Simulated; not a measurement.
# C2F6 (hexafluoroethane): CAM-B3LYP/6-31G(d) (spherical functions)

Aim: the energy change on altering one bond length of C2F6 (hexafluoroethane) at CAM-B3LYP/6-31G* (spherical functions), from 2 runs. 

Program for the calculation: unnamed code.

48 further runs of the same task are left out: 10 that didn't finish, 38 set aside as unsound or not needed. Runs told in other sessions of the task aren't counted.

## (1) Starting point

The species is C2F6 (8 atoms), meant as a singlet with charge 0. SMILES: `FC(F)(F)C(F)(F)F`. Geometry: relaxed at PBE0-D4/def2-TZVP.

Bond lengths: F1–C2 1.325 Å, C2–F3 1.325 Å, C2–F4 1.325 Å, C2–C5 1.549 Å, C5–F6 1.325 Å, C5–F7 1.325 Å, C5–F8 1.325 Å. Some angles: F1–C2–F3 109.1°, F1–C2–F4 109.1°, F1–C2–C5 109.8°, F3–C2–F4 109.1°, F3–C2–C5 109.8°, F4–C2–C5 109.8°, C2–C5–F6 109.8°, C2–C5–F7 109.8°, C2–C5–F8 109.8°, F6–C5–F7 109.1°.

## (2) A single-point energy at CAM-B3LYP/6-31G(d) (spherical functions)

molecule.yaml

```yaml
crystal:
  periodic: [false, false, false]
  atoms:
    - {symbol: F, position_ang: [1.065570, -0.767260, 1.152000]}
    - {symbol: C, position_ang: [0.662650, -0.397300, -0.054910]}
    - {symbol: F, position_ang: [1.596070, 0.361280, -0.610920]}
    - {symbol: F, position_ang: [0.478560, -1.476610, -0.801220]}
    - {symbol: C, position_ang: [-0.662670, 0.397270, 0.054890]}
    - {symbol: F, position_ang: [-0.477000, 1.479670, 0.796360]}
    - {symbol: F, position_ang: [-1.068680, 0.762200, -1.152500]}
    - {symbol: F, position_ang: [-1.594500, -0.359250, 0.616310]}
basis:
  gaussian:
    orbitals: 6-31G_st_-spherical.json
hamiltonian:
  xc: {name: CAM-B3LYP}
accuracy: high
output:
  orbitals: {seedname: orbitals}
```

The basis set 6-31G* is read from a file made from the Basis Set Exchange's data (not shown).

The run is started by

```
dft run molecule.yaml --threads 1 --pin off --max-ram 3480MiB --events-out events.jsonl --progress --plain --runs-dir runs
```

The program printed:

```text
Warning: RAYON_NUM_THREADS=1 ignored (pool sized by the plan → 1); use --threads N
Functional definition: CAM-B3LYP
  name "CAM-B3LYP"
  parameter alpha = 0.19
  parameter beta = 0.46
  parameter omega = 0.33/bohr
  parameter ac = 0.81
  exchange = (1 - alpha - beta)*b88_x + beta*b88_x_sr(omega) + alpha*exact_x + beta*exact_x_lr(omega)
  correlation = (1 - ac)*vwn5_c + ac*lyp_c
2589 factors; integrals over basis functions are off by at most 3.2e-9 eV
424 factors; integrals over basis functions are off by at most 1.1e-9 eV
mean field evaluation 1: about -18364.8370 eV, gradient 5.8e1 eV
mean field evaluation 2: about -18362.0640 eV, gradient 7.5e1 eV
mean field evaluation 4: about -18369.8917 eV, gradient 3.2e-1 eV
mean field evaluation 8: about -18370.1263 eV, gradient 5.9e-2 eV
mean field evaluation 16: about -18370.1263 eV, gradient 6.9e-6 eV
mean field -18370.12632897 eV, -675.0896908707 hartree, gradient 8.2e-9 eV, S^2 0.000000; 0 other end points of the search recorded, 0 dependent functions left out
reference -18370.12633991 eV, -675.0896912727 hartree; 33, 33 occupied and 79, 79 virtual orbitals, 2589 factors
Total energy: -18370.12633991 eV, -675.0896912727 hartree
```

Run time: 17 s. Hardware: 1 thread of Arm Neoverse V1, shared host; peak memory 0.54 GiB.

## (3) The distorted shape at the same level

molecule.yaml

```yaml
crystal:
  periodic: [false, false, false]
  atoms:
    - symbol: F
      position_ang: [1.157617, -0.227594, 1.525163]
    - symbol: C
      position_ang: [0.754697, 0.142366, 0.318253]
    - symbol: F
      position_ang: [1.688117, 0.900946, -0.237757]
    - symbol: F
      position_ang: [0.478560, -1.476610, -0.801220]
    - symbol: C
      position_ang: [-0.570623, 0.936936, 0.428053]
    - symbol: F
      position_ang: [-0.384953, 2.019336, 1.169523]
    - symbol: F
      position_ang: [-0.976633, 1.301866, -0.779337]
    - symbol: F
      position_ang: [-1.502453, 0.180416, 0.989473]
basis:
  gaussian:
    orbitals: 6-31G_st_-spherical.json
hamiltonian:
  xc: {name: CAM-B3LYP}
accuracy: high
output: {orbitals: {seedname: orbitals}}
```

The basis set 6-31G* is read from a file made from the Basis Set Exchange's data (not shown).

The run is started by

```
dft run molecule.yaml --threads 1 --pin off --max-ram 3480MiB --events-out events.jsonl --progress --plain --runs-dir runs
```

The program printed, shortened:

```text
Warning: RAYON_NUM_THREADS=1 ignored (pool sized by the plan → 1); use --threads N
[... 8 set-up lines as earlier in the session ...]
2551 factors; integrals over basis functions are off by at most 3.2e-9 eV
437 factors; integrals over basis functions are off by at most 1.3e-9 eV
mean field evaluation 1: about -18358.1461 eV, gradient 6.8e1 eV
mean field evaluation 2: about -18330.4095 eV, gradient 1.4e2 eV
mean field evaluation 4: about -18366.5893 eV, gradient 9.6e0 eV
mean field evaluation 8: about -18366.9318 eV, gradient 1.1e0 eV
mean field evaluation 16: about -18366.9340 eV, gradient 6.9e-4 eV
mean field -18366.93403359 eV, -674.9723761793 hartree, gradient 3.6e-8 eV, S^2 0.000000; 0 other end points of the search recorded, 0 dependent functions left out
reference -18366.93404477 eV, -674.9723765902 hartree; 33, 33 occupied and 79, 79 virtual orbitals, 2551 factors
Total energy: -18366.93404477 eV, -674.9723765902 hartree
```

Wall time 18 s (1 thread of Arm Neoverse V1, shared host); peak memory 0.54 GiB.

## (4) Results

Level: CAM-B3LYP/6-31G* (spherical functions).

| quantity | value |
| --- | --- |
| first shape: total energy | -675.08969 Eh |
| first shape: HOMO energy | -12.23 eV |
| first shape: LUMO energy | 4.30 eV |
| first shape: HOMO–LUMO gap | 16.53 eV |
| distorted shape: total energy | -674.97238 Eh |
| distorted shape: HOMO energy | -11.32 eV |
| distorted shape: LUMO energy | -2.15 eV |
| distorted shape: HOMO–LUMO gap | 9.17 eV |
| energy change with the C2–F4 bond stretched from 1.325 to 1.988 Å | 3.192 eV |

With the C2–F4 bond stretched from 1.325 to 1.988 Å the energy rises by 3.19 eV (308 kJ/mol). The first shape isn't relaxed at this level, so the change isn't measured from a minimum.
